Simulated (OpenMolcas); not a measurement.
**One shape, several levels: Li2H2S2 ((LiSH)2 ring)**

We compute a comparison of 6 runs (PBE0/def2-SVP, B3LYP/6-31G*, MP2/6-311+G**, SOS-MP2/pc-2, CCSD/6-311+G**, CCSD(T)/6-311G**) of Li2H2S2 ((LiSH)2 ring). 

The calculation is run with OpenMolcas 26.06.

6 further runs of the same task are left out: 2 that didn't finish, 4 set aside as unsound or not needed.

### 1 The structure to begin with

Li2H2S2: 6 atoms, total charge 0, spin state singlet. Geometry: a GFN2-xTB relaxation, a rough one for these elements and not checked as a minimum.

Bond lengths: Li1–S2 2.329 Å, S2–Li3 2.329 Å, Li1–S4 2.329 Å, Li3–S4 2.328 Å, S2–H5 1.316 Å, S4–H6 1.316 Å. Angles: Li1–S2–Li3 74.6°, S2–Li1–S4 103.2°, S2–Li3–S4 103.2°, Li1–S4–Li3 74.6°, Li1–S2–H5 116.8°, Li3–S2–H5 116.7°, Li1–S4–H6 116.8°, Li3–S4–H6 116.8°.

### 2 Energy and forces at PBE0/def2-SVP (run 1)

Input file struct.xyz:

```xyz
6

Li     0.647970    -0.742730    -1.015240
S      1.657250     0.241650     0.838350
Li    -0.629030     0.575350     1.127910
S     -1.581330    -0.932830    -0.368780
H      2.388990     1.313420     0.617290
H     -2.483840    -0.454860    -1.199530
```

Input file calc.inp:

```
&GATEWAY
 BASLIB = $CurrDir
 COORD = struct.xyz
 BASIS = def2-SVP
 GROUP = NoSym

&SEWARD
 GRIDINPUT
 Grid=UltraFine
 End of Grid

&SCF
 KSDFT = PBE0
 THRESHOLDS = 1e-10 1e-07 1e-07 1e-05
 PRORBITALS = 1 2

&ALASKA
```

The basis set def2-SVP is read from a file made from the Basis Set Exchange's data (not shown).

Run with:

```bash
$ export MOLCAS_MEM=1860
$ pymolcas calc.inp > calc.log
```

Log:

```text
--- Start Module: gateway ---
[...]
--- Stop Module: gateway /rc=_RC_ALL_IS_WELL_ ---
[...]
      Basis functions           64
[...]
--- Start Module: scf ---
[...]
       Convergence after  11 Iterations
[...]
::    Total KS-DFT energy                            -812.1979404402
[...]
      Total spin, S                                     0.0000000000
[...]
      Total electronic charge=   40.000000
      Total            charge=   -0.000000
[...]
      Dipole Moment (debye):
      Origin of the operator (angstrom)=    0.0308   -0.2801    0.1902
                   X= -2.6206E-01               Y=  2.3986E+00               Z= -1.6326E+00           Total=  2.9133E+00
      Quadrupole Moment (debye*angstrom):
[...]
--- Stop Module: scf /rc=_RC_ALL_IS_WELL_ ---
[...]
--- Start Module: alaska ---
[...]
 *              Molecular gradients               *
 **************************************************
  Irreducible representation: a
 ------------------------------------------------------------------------------------------
                              X                       Y                       Z
 ------------------------------------------------------------------------------------------
  LI1               1.87074276034460E-03   -3.04986136114394E-03   -2.03205785130178E-03
  S2                1.00204037667115E-02    1.72331833769479E-02   -4.60803487116301E-03
  LI3              -1.57449248185948E-03    5.06955869529424E-04    3.72768804579926E-03
  S4               -1.28809811755781E-02    8.90643564469507E-03   -1.31236611773137E-02
  H5               -7.33638783700741E-03   -1.49375994720486E-02    4.81183127254836E-03
  H6                9.90071496742573E-03   -8.65911405795572E-03    1.12242345814226E-02
 ------------------------------------------------------------------------------------------
--- Stop Module: alaska /rc=_RC_ALL_IS_WELL_ ---
[...]
```

Wall time 13 s (1 thread of Arm Neoverse V1, shared host); peak memory 0.4 GiB.

### 3 Energy and forces at B3LYP/6-31G(d) (spherical functions) (run 2)

Input file input.xyz:

```xyz
6

Li     0.647970    -0.742730    -1.015240
S      1.657250     0.241650     0.838350
Li    -0.629030     0.575350     1.127910
S     -1.581330    -0.932830    -0.368780
H      2.388990     1.313420     0.617290
H     -2.483840    -0.454860    -1.199530
```

Input file test.input:

```
* H2Li2S2 Kohn-Sham DFT

&GATEWAY
  BasLib=$CurrDir
  Coord=input.xyz
  Basis=6-31Gs
  Group=NoSym

&SEWARD
  GridInput
  Grid=UltraFine
  End of Grid

&SCF
  KSDFT=B3LYP
  Thresholds=1e-10 1e-07 1e-07 1e-05
  PrOrbitals=1 1

&ALASKA
```

The basis set 6-31G* is read from a file made from the Basis Set Exchange's data (not shown).

Run with:

```bash
$ export MOLCAS_MEM=1860
$ pymolcas test.input > test.log
```

Log:

```text
--- Start Module: gateway ---
[...]
--- Stop Module: gateway /rc=_RC_ALL_IS_WELL_ ---
[...]
      Basis functions           68
[...]
--- Start Module: scf ---
[...]
       Convergence after  11 Iterations
[...]
::    Total KS-DFT energy                            -812.7741416138
[...]
      Total spin, S                                     0.0000000000
[...]
      Total electronic charge=   40.000000
      Total            charge=   -0.000000
[...]
      Dipole Moment (debye):
      Origin of the operator (angstrom)=    0.0308   -0.2801    0.1902
                   X= -2.6506E-01               Y=  2.4263E+00               Z= -1.6513E+00           Total=  2.9468E+00
      Quadrupole Moment (debye*angstrom):
[...]
--- Stop Module: scf /rc=_RC_ALL_IS_WELL_ ---
[...]
--- Start Module: alaska ---
[...]
 *              Molecular gradients               *
 **************************************************
  Irreducible representation: a
 ------------------------------------------------------------------------------------------
                              X                       Y                       Z
 ------------------------------------------------------------------------------------------
  LI1               1.08424407765484E-03   -2.60628950070441E-03   -3.55217330900270E-04
  S2                7.03078611500185E-03    1.64448337443724E-02   -5.90502816644545E-03
  LI3              -7.00756542606928E-04   -7.65646992948898E-04    2.61658806073584E-03
  S4               -9.95185663067222E-03    1.02643682590502E-02   -1.22142106597389E-02
  H5               -7.63457872934392E-03   -1.49114788690765E-02    4.61630724605000E-03
  H6                1.01721617099813E-02   -8.42578664069871E-03    1.12415608502756E-02
 ------------------------------------------------------------------------------------------
--- Stop Module: alaska /rc=_RC_ALL_IS_WELL_ ---
[...]
```

It took 17 s on 1 thread of Arm Neoverse V1, shared host; peak memory 0.41 GiB.

### 4 Energy and forces at MP2/6-311+G(d,p) (run 3)

Input file run.inp:

```
&GATEWAY
BASLIB
$CurrDir
COORD
6
angstrom
Li       0.647970      -0.742730      -1.015240
S        1.657250       0.241650       0.838350
Li      -0.629030       0.575350       1.127910
S       -1.581330      -0.932830      -0.368780
H        2.388990       1.313420       0.617290
H       -2.483840      -0.454860      -1.199530
BASIS
6-311pGss
GROUP
NoSym
&SEWARD
&SCF
PRORBITALS
1
&MBPT2
FROZEN
10
GRDT
&ALASKA
```

The basis set 6-311+G** is read from a file made from the Basis Set Exchange's data (not shown).

Run with:

```bash
$ export MOLCAS_MEM=1860
$ pymolcas run.inp > run.log
```

Log:

```text
--- Start Module: gateway ---
[...]
--- Stop Module: gateway /rc=_RC_ALL_IS_WELL_ ---
[...]
      Basis functions          116
[...]
       Convergence after  10 Iterations
[...]
::    Total SCF energy                               -811.3004104741
[...]
      Total spin, S                                     0.0000000000
[...]
      Total electronic charge=   40.000000
      Total            charge=   -0.000000
[...]
--- Start Module: mbpt2 ---
[...]
WARNING!
Default frozen orbitals as non valence orbitals is overwritten by user input.
Default values:  12
[...]
       Reference weight ( Cref**2 )         =        0.88333
::    Total MBPT2 energy                             -811.6268647060
[...]
      Dipole Moment (debye):
      Origin of the operator (angstrom)=    0.0308   -0.2801    0.1902
                   X= -2.5757E-01               Y=  2.3585E+00               Z= -1.6052E+00           Total=  2.8645E+00
      Quadrupole Moment (debye*angstrom):
[...]
      Total MBPT2 calculations                          15.19     18.34
--- Stop Module: mbpt2 /rc=_RC_ALL_IS_WELL_ ---
[...]
--- Start Module: alaska ---
[...]
 *              Molecular gradients               *
 **************************************************
  Irreducible representation: a
 ------------------------------------------------------------------------------------------
                              X                       Y                       Z
 ------------------------------------------------------------------------------------------
  LI1               2.42854671997272E-03   -3.08549278411613E-03   -3.49303058981532E-03
  S2                8.33154568106842E-03    1.10630024230096E-02   -1.83247694688227E-03
  LI3              -2.26983587356466E-03    1.75972286135950E-03    4.36682882984019E-03
  S4               -1.00151118485163E-02    4.39589908380800E-03   -8.64798064481551E-03
  H5               -3.88599818688640E-03   -8.76290250151657E-03    3.07753770015284E-03
  H6                5.41085350797532E-03   -5.37022908253126E-03    6.52912165146979E-03
 ------------------------------------------------------------------------------------------
--- Stop Module: alaska /rc=_RC_ALL_IS_WELL_ ---
[...]
```

Wall time 38 s (1 thread of Arm Neoverse V1, shared host); peak memory 0.79 GiB.

Runs 4 to 5 aren't shown in full; the table further down has their settings and results.

### 5 A single-point energy at CCSD(T)/6-311G(d,p) (Cholesky decomposition) (run 6)

Input file coord.xyz:

```xyz
6

Li     0.647970    -0.742730    -1.015240
S      1.657250     0.241650     0.838350
Li    -0.629030     0.575350     1.127910
S     -1.581330    -0.932830    -0.368780
H      2.388990     1.313420     0.617290
H     -2.483840    -0.454860    -1.199530
```

Input file job.inp:

```
>>> EXPORT MOLCAS_PRINT=2
&GATEWAY
BASLIB = $CurrDir
COORD = coord.xyz
BASIS = 6-311Gss
GROUP = NoSym
&SEWARD
HIGH
&SCF
THRESHOLDS = 1e-10 1e-07 1e-07 1e-05
PRORBITALS = 1
&CHCC
FROZEN = 10
THRESHOLD = 1e-08
MAXITERATIONS = 80
&CHT3
FROZEN = 10
```

The basis set 6-311G** is read from a file made from the Basis Set Exchange's data (not shown).

Run with:

```bash
$ export MOLCAS_MEM=1860
$ pymolcas job.inp > job.log
```

Log:

```text
--- Start Module: gateway ---
[...]
--- Stop Module: gateway /rc=_RC_ALL_IS_WELL_ ---
[...]
      Basis functions          100
[...]
       Convergence after  11 Iterations
[...]
::    Total SCF energy                               -811.2985073041
[...]
      Total spin, S                                     0.0000000000
[...]
      Total electronic charge=   40.000000
      Total            charge=   -0.000000
[...]
      Dipole Moment (debye):
      Origin of the operator (angstrom)=    0.0308   -0.2801    0.1902
                   X= -2.8905E-01               Y=  2.6457E+00               Z= -1.8005E+00           Total=  3.2132E+00
      Quadrupole Moment (debye*angstrom):
[...]
--- Start Module: chcc ---
[...]
--- Stop Module: chcc /rc=_RC_ALL_IS_WELL_ ---
[...]
--- Start Module: cht3 ---
[...]
--- Stop Module: cht3 /rc=_RC_ALL_IS_WELL_ ---
[...]
```

It took 2.7 min on 1 thread of Arm Neoverse V1, shared host; peak memory 0.24 GiB.

### 6 The series

```
run                                      level  integration grid  SCF convergence threshold  energy (Eh)  dipole moment (D) of the reference  HOMO energy (eV)  LUMO energy (eV)  wall time
  1                              PBE0/def2-SVP         UltraFine                      1e-10  -812.197940                                2.91             -6.15             -0.71       13 s
  2         B3LYP/6-31G* (spherical functions)         UltraFine                      1e-10  -812.774142                                2.95             -6.05             -0.96       17 s
  3                              MP2/6-311+G**                 –                          –  -811.626865                                3.11             -9.04              0.09       38 s
  4                SOS-MP2/pc-2 (RICD fitting)                 –                          –  -811.681824                                3.04             -9.04              0.49      6.9 s
  5    CCSD/6-311+G** (Cholesky decomposition)                 –                      1e-10  -811.664892                                3.11             -9.04              0.09    7.4 min
  6  CCSD(T)/6-311G** (Cholesky decomposition)                 –                      1e-10  -811.671109                                3.21             -9.07              0.43    2.7 min
```

### 7 Results

| quantity | value |
| --- | --- |
| run 6: total energy | -811.67111 Eh |
| run 6: dipole moment (mean-field density) | 3.21 D |
| run 6: HOMO energy (Hartree–Fock orbitals) | -9.07 eV |
| run 6: LUMO energy (Hartree–Fock orbitals) | 0.43 eV |
| run 6: HOMO–LUMO gap (Hartree–Fock orbitals) | 9.50 eV |
| run 6: correlation energy (10 core orbitals frozen) | -372.6 mEh |
| run 6: (T) correction | -10.21 mEh |

In words: Totals of different functionals can't be ranked against each other. All runs together took 11 min, the longest 7.4 min.
